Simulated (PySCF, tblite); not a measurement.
# C₅H₆BrGeN: geometry, infrared bands and NMR shifts

What infrared bands and NMR shifts should C₅H₆BrGeN (`[CH3][GeH2][C]1=C(C#N)[C@H]1Br`) show?

The runs use tblite 0.8.0 and PySCF 2.14.0, with density-fitted response routines of our own; the level of theory stands in each step. All values are computed, except where a source is named. Atoms are numbered from 0 throughout.

## 1. The molecule as given

14 atoms, charge 0, multiplicity 1; geometry from: force field or distance geometry start.

Bonds of the start (Å): C0–Ge1 1.94, Ge1–C2 1.94, C2–C3 1.33, C3–C4 1.42, C4–N5 1.17, C3–C6 1.50, C6–Br7 1.93, C6–C2 1.48, C0–H8 1.12, C0–H9 1.12, C0–H10 1.12, Ge1–H11 1.55, Ge1–H12 1.53, C6–H13 1.09.

## 2. Relaxing the molecule with GFN2-xTB

What the job is given:

```
{"job": {"kind": "relax", "xc": "GFN2-xTB", "basis": "xTB"}, "charge": 0, "multiplicity": 1}
C     -2.178900     0.720700     0.088800
Ge    -1.117800    -0.519100    -0.954700
C      0.635200    -0.547200    -0.112900
C      1.701300     0.205500     0.126600
C      2.415200     1.431800     0.051800
N      3.000300     2.441300    -0.012900
C      1.724300    -1.208600     0.630300
Br     1.282700    -1.498600     2.490600
H     -1.508700     1.418800     0.655300
H     -2.783300     0.146300     0.830400
H     -2.845200     1.258200    -0.636500
H     -1.724700    -1.942400    -0.896500
H     -1.032500    -0.039800    -2.402600
H      2.431300    -1.867400     0.120200
```

Run with:

```
> OMP_NUM_THREADS=1 python probes_run.py task.json out
```

The driver reads the jobs from task.json and runs them one after another.

Output:

```text
step      E/eV     max force
  0    -613.38378    2.509
  1    -613.47597    4.394
  2    -613.58851    2.392
  3    -613.64005    1.602
  4    -613.67678    0.509
  5    -613.70155    0.347
  6    -613.71336    0.384
  7    -613.72407    0.294
  8    -613.72857    0.159
  9    -613.73142    0.128
 10    -613.73421    0.148
 11    -613.73709    0.134
 12    -613.73920    0.110
 13    -613.74068    0.079
 14    -613.74186    0.102
 15    -613.74283    0.081
 16    -613.74348    0.056
 17    -613.74388    0.050
 18    -613.74426    0.063
 19    -613.74478    0.063
 20    -613.74539    0.084
 21    -613.74595    0.076
 22    -613.74640    0.046
 23    -613.74686    0.062
 24    -613.74742    0.087
 25    -613.74804    0.084
 26    -613.74857    0.058
 27    -613.74897    0.046
 28    -613.74935    0.050
 29    -613.74975    0.070
 30    -613.75018    0.066
 31    -613.75067    0.059
 32    -613.75125    0.067
 33    -613.75203    0.095
 34    -613.75299    0.113
 35    -613.75403    0.085
 36    -613.75515    0.108
 37    -613.75664    0.128
 38    -613.75883    0.190
 39    -613.76139    0.225
 40    -613.76353    0.165
 41    -613.76239    0.190
 42    -613.76533    0.116
 43    -613.76593    0.076
 44    -613.76702    0.063
 45    -613.76899    0.091
 46    -613.77069    0.114
 47    -613.77259    0.091
 48    -613.77295    0.169
 49    -613.77488    0.078
 50    -613.77561    0.090
 51    -613.77696    0.079
 52    -613.77741    0.064
 53    -613.77783    0.062
 54    -613.77841    0.063
 55    -613.77897    0.098
 56    -613.77985    0.117
 57    -613.78067    0.090
 58    -613.78132    0.076
 59    -613.78175    0.067
 60    -613.78211    0.053
 61    -613.78248    0.044
 62    -613.78277    0.037
 63    -613.78291    0.030
 64    -613.78314    0.047
 65    -613.78348    0.050
 66    -613.78384    0.035
 67    -613.78407    0.030
 68    -613.78418    0.025
 69    -613.78427    0.029
 70    -613.78440    0.028
 71    -613.78458    0.028
 72    -613.78477    0.028
 73    -613.78492    0.028
 74    -613.78506    0.035
 75    -613.78522    0.041
 76    -613.78540    0.041
 77    -613.78558    0.031
 78    -613.78574    0.026
 79    -613.78587    0.027
 80    -613.78597    0.023
 81    -613.78604    0.014
 82    -613.78607    0.014
 83    -613.78611    0.020
 84    -613.78615    0.020
 85    -613.78618    0.015
 86    -613.78620    0.009
```

The steps of the relaxation: (not every step is listed)

```csv
step,energy from step 0 (eV),largest force (eV/Å)
0,0.0000,2.5087
1,-0.0922,4.3944
2,-0.2047,2.3920
3,-0.2563,1.6017
4,-0.2930,0.5090
5,-0.3178,0.3472
6,-0.3296,0.3840
7,-0.3403,0.2945
8,-0.3448,0.1595
15,-0.3591,0.0812
22,-0.3626,0.0463
29,-0.3660,0.0698
36,-0.3714,0.1078
43,-0.3822,0.0765
50,-0.3918,0.0904
57,-0.3969,0.0905
64,-0.3994,0.0468
71,-0.4008,0.0282
78,-0.4020,0.0262
81,-0.4023,0.0137
82,-0.4023,0.0145
83,-0.4023,0.0195
84,-0.4024,0.0197
85,-0.4024,0.0150
86,-0.4024,0.0093
```

Distances of close pairs at the start and the end, largest changes first:

```csv
bond,before (Å),after (Å),change (Å)
Ge1–H11,1.548,1.498,-0.050
C3–C4,1.421,1.375,-0.046
C0–H10,1.122,1.087,-0.035
C6–Br7,1.934,1.968,+0.034
C0–H8,1.121,1.088,-0.033
Ge1–H12,1.528,1.499,-0.029
C0–H9,1.116,1.088,-0.028
C0–Ge1,1.937,1.962,+0.025
```

The next job starts from the end point, and lists it.

## 3. Harmonic vibrations with GFN2-xTB

What the job is given:

```
{"job": {"kind": "ir", "xc": "GFN2-xTB", "basis": "xTB"}, "charge": 0, "multiplicity": 1}
C     -2.251494     0.697760     0.103948
Ge    -1.111666    -0.445793    -1.010568
C      0.672966    -0.430494    -0.270028
C      1.768555     0.225052     0.089460
C      2.547015     1.358003     0.113685
N      3.200107     2.303519     0.136760
C      1.636252    -1.165862     0.588073
Br     1.176002    -1.481184     2.474910
H     -1.876826     1.719161     0.102558
H     -2.267640     0.335924     1.129934
H     -3.269889     0.702740    -0.276256
H     -1.521775    -1.886576    -1.017135
H     -0.963165     0.040843    -2.420298
H      2.260879    -1.973565     0.232792
```

Output:

```text
mode    cm-1     km/mol
  1     -18.2      1.04
  2      46.7      2.05
  3      67.0      3.37
  4      80.5      3.81
  5     139.5      0.32
  6     142.6      3.78
  7     248.3      4.24
  8     276.8      5.28
  9     342.1      4.23
 10     379.6     21.44
 11     421.1     39.94
 12     495.0      7.93
 13     558.0      3.52
 14     574.9      3.38
 15     594.5     21.74
 16     610.1     22.46
 17     654.7    164.55
 18     721.8     11.72
 19     798.1    286.84
 20     822.2     70.69
 21     826.5     95.53
 22     949.2      7.89
 23    1112.7     20.50
 24    1130.1     59.67
 25    1206.2     88.61
 26    1317.2      6.17
 27    1437.4      0.57
 28    1439.5      1.56
 29    1818.5     33.44
 30    1996.6    216.38
 31    2050.8    410.34
 32    2336.0    235.36
 33    3006.0      9.77
 34    3008.1     13.97
 35    3016.6     11.13
 36    3030.9     13.89
```

The strongest bands and the atoms that carry them (share of the mass-weighted mode):

```csv
cm⁻¹,km/mol,atoms
655,164.6,"H12 44 %, H11 33 %"
798,286.8,"H10 31 %, H11 18 %, H12 15 %, C0 12 %"
822,70.7,"H9 32 %, H8 31 %, C0 17 %"
826,95.5,"H11 41 %, H12 37 %, H10 11 %"
1206,88.6,H13 92 %
1997,216.4,"H12 57 %, H11 42 %"
2051,410.3,"H11 57 %, H12 42 %"
2336,235.4,"C4 61 %, N5 38 %"
```

## 4. Shielding tensors: PBE0/pcSseg-1

The job, as its differences from that of step 3:

```diff
@@ -1,2 +1,2 @@
-{"job": {"kind": "ir", "xc": "GFN2-xTB", "basis": "xTB"}, "charge": 0, "multiplicity": 1}
+{"job": {"kind": "nmr", "xc": "PBE0", "basis": "pcSseg-1"}, "charge": 0, "multiplicity": 1}
 C     -2.251494     0.697760     0.103948
```

Level: GIAO PBE0/pcSseg-1 NMR shielding, non-relativistic, gas phase.

Output:

```text
coarse grid: 60600 points
cycle   1  E = -4898.4736081196  dE = -7.265e-01  |g| = 1.160e+00  |ddm| = 3.909e+00
cycle   2  E = -4898.3110476181  dE =  1.626e-01  |g| = 1.281e+00  |ddm| = 1.602e+00
cycle   3  E = -4898.5002316688  dE = -1.892e-01  |g| = 5.863e-01  |ddm| = 1.398e+00
cycle   4  E = -4898.5720389264  dE = -7.181e-02  |g| = 1.434e-01  |ddm| = 5.131e-01
cycle   5  E = -4898.5752855257  dE = -3.247e-03  |g| = 2.180e-02  |ddm| = 1.232e-01
cycle   6  E = -4898.5753493477  dE = -6.382e-05  |g| = 7.170e-03  |ddm| = 1.752e-02
cycle   7  E = -4898.5753582978  dE = -8.950e-06  |g| = 3.030e-03  |ddm| = 1.005e-02
final grid: 125376 points
cycle   8  E = -4898.5753341463  dE =  6.816e-06  |g| = 5.852e-03  |ddm| = 1.095e-02
cycle   9  E = -4898.5753054800  dE =  2.867e-05  |g| = 1.187e-02  |ddm| = 2.012e-02
cycle  10  E = -4898.5753432793  dE = -3.780e-05  |g| = 8.255e-04  |ddm| = 1.358e-02
cycle  11  E = -4898.5753434295  dE = -1.502e-07  |g| = 1.574e-04  |ddm| = 7.736e-04
cycle  12  E = -4898.5753434339  dE = -4.380e-09  |g| = 5.384e-05  |ddm| = 1.587e-04
cycle  13  E = -4898.5753434345  dE = -6.203e-10  |g| = 4.098e-06  |ddm| = 4.918e-05
converged SCF energy = -4898.5753434345

GIAO shielding tensors (ppm)
atom      isotropic    diamagn.    paramagn.     s11        s22        s33       span
  0 C      190.745     250.290     -59.545    184.143    191.525    196.568     12.425
  1 Ge    1506.730    2753.894   -1247.164   1433.052   1505.025   1582.114    149.061
  2 C       26.528     252.508    -225.981   -127.162     22.045    184.700    311.862
  3 C       56.674     256.389    -199.715    -98.546     88.102    180.466    279.012
  4 C       71.356     261.211    -189.855    -47.872    -36.265    298.204    346.077
  5 N     -103.820     341.285    -445.105   -244.088   -221.864    154.491    398.579
  6 C      137.291     249.404    -112.113     88.941     99.405    223.528    134.587
  7 Br    2005.319    3123.526   -1118.206   1318.360   1647.873   3049.726   1731.366
  8 H       30.912      30.212       0.700     25.711     28.440     38.586     12.875
  9 H       30.953      29.652       1.302     25.361     29.369     38.130     12.769
 10 H       31.191      27.154       4.037     25.781     27.259     40.533     14.751
 11 H       27.154      27.912      -0.758     20.144     22.551     38.766     18.622
 12 H       27.272      28.071      -0.799     20.628     22.104     39.084     18.456
 13 H       27.242      30.105      -2.863     20.004     24.957     36.767     16.764
```

It took 81 s on 1 thread of Arm Neoverse N1, shared host; peak memory 0.97 GiB.

Shifts follow as δ = σ(reference) − σ, with reference shieldings (ppm) from runs at the same level and on the same kind of geometry: ¹H TMS 31.72, ¹³C TMS 186.9, ¹⁵N NH3 267.7, ⁷³Ge GeMe4 1331, ⁷⁹Br HBr 2622. The references are single molecules in the gas phase, so shifts against H2O, NH3, PH3, H3PO4 or CFCl3 are not on the usual liquid scales and can be off by tens of ppm. Atoms listed in one row are averaged.

```csv
atoms,environment,σ (ppm),δ (ppm)
C2,fully substituted alkene carbon,26.5,160.4
C3,fully substituted alkene carbon,56.7,130.3
C4,nitrile carbon,71.4,115.6
C6,three-membered-ring carbon bearing a halogen,137.3,49.6
C0,methyl carbon bonded to Ge,190.7,-3.8
H11,hydrogen on a germanium bonded to 2 C,27.15,4.56
H13,hydrogen on a three-membered-ring carbon bearing a halogen,27.24,4.47
H12,hydrogen on a germanium bonded to 2 C,27.27,4.45
"H8, H9, H10",hydrogen on a methyl carbon bonded to Ge,31.02,0.70
Ge1,"germanium bonded to 2 C, 2 H",1507,-176
N5,nitrile nitrogen,-103.8,371.5
Br7,bromine bonded to C,2005,617
```

The run also stored atomic charges by several schemes (e):

```csv
atoms,Mulliken,IAO,Hirshfeld,ESP fit
C0,-0.55,-0.67,-0.19,-0.60
Ge1,0.53,0.67,0.38,0.57
C2,-0.16,-0.18,-0.06,-0.14
C3,0.01,-0.02,0.01,0.04
C4,0.01,0.14,0.08,0.39
N5,-0.22,-0.20,-0.19,-0.42
C6,-0.13,-0.14,-0.03,-0.25
Br7,-0.15,-0.10,-0.09,-0.10
```

Mayer bond orders: C0–Ge1 1.02, Ge1–C2 0.73, C2–C3 1.52, C3–C4 1.09, C4–N5 2.96, C3–C6 0.93, C6–Br7 0.99, C6–C2 0.89.

Ring of atoms C2, C3, C6: NICS(0) -29.8, NICS(1) -8.2, NICS(1)zz -15.7 ppm (means of both faces; NICS(1) differs between them: -9.5 and -7.0).

The two faces differ (NICS(1)zz -19.2 and -12.1 ppm).

In rings of three or four atoms NICS is ruled by the nearby σ bonds, so it says little on aromaticity.

## 5. Summary of results

| quantity | value |
| --- | --- |
| strongest single infrared mode (GFN2-xTB) | 2051 cm⁻¹, 410 km/mol |
| zero-point energy (GFN2-xTB) | 53.8 kcal/mol |
| ¹³C shifts against TMS (PBE0/pcSseg-1) | 160.4, 130.3, 115.6, 49.6, -3.8 ppm |
| ¹H shifts against TMS (PBE0/pcSseg-1, means over atoms taken as alike) | 4.56, 4.47, 4.45, 0.70 ppm |
| ⁷³Ge shifts against GeMe4 (PBE0/pcSseg-1) | -176 ppm |
| ¹⁵N shifts against NH3 (PBE0/pcSseg-1) | 371.5 ppm |
| ⁷⁹Br shifts against HBr (PBE0/pcSseg-1) | 617 ppm |

**Reading.** The optimisation took 86 steps and gained 0.402 eV; among the close pairs (by a distance rule), Ge1–H11 changed most, from 1.548 to 1.498 Å. The lowest mode is slightly imaginary (18i cm⁻¹), a soft motion within the noise of the Hessian, so the minimum is not strictly shown. The strongest single mode, at 2051 cm⁻¹, moves mainly H11 and H12. Unscaled tight-binding wavenumbers are off by several per cent, some by more. Its intensities can rank the bands wrongly. C6 stands next to heavy halogen, whose spin-orbit shielding this run leaves out, so the computed shift lies too far downfield, most of all for carbon beside Br or I. At PBE0/pcSseg-1: The widest tensor belongs to Br7: span 1731 ppm, with a paramagnetic part of -1118 ppm. Spin-orbit coupling is left out, which matters for shieldings and couplings at and beside the heavy atoms.
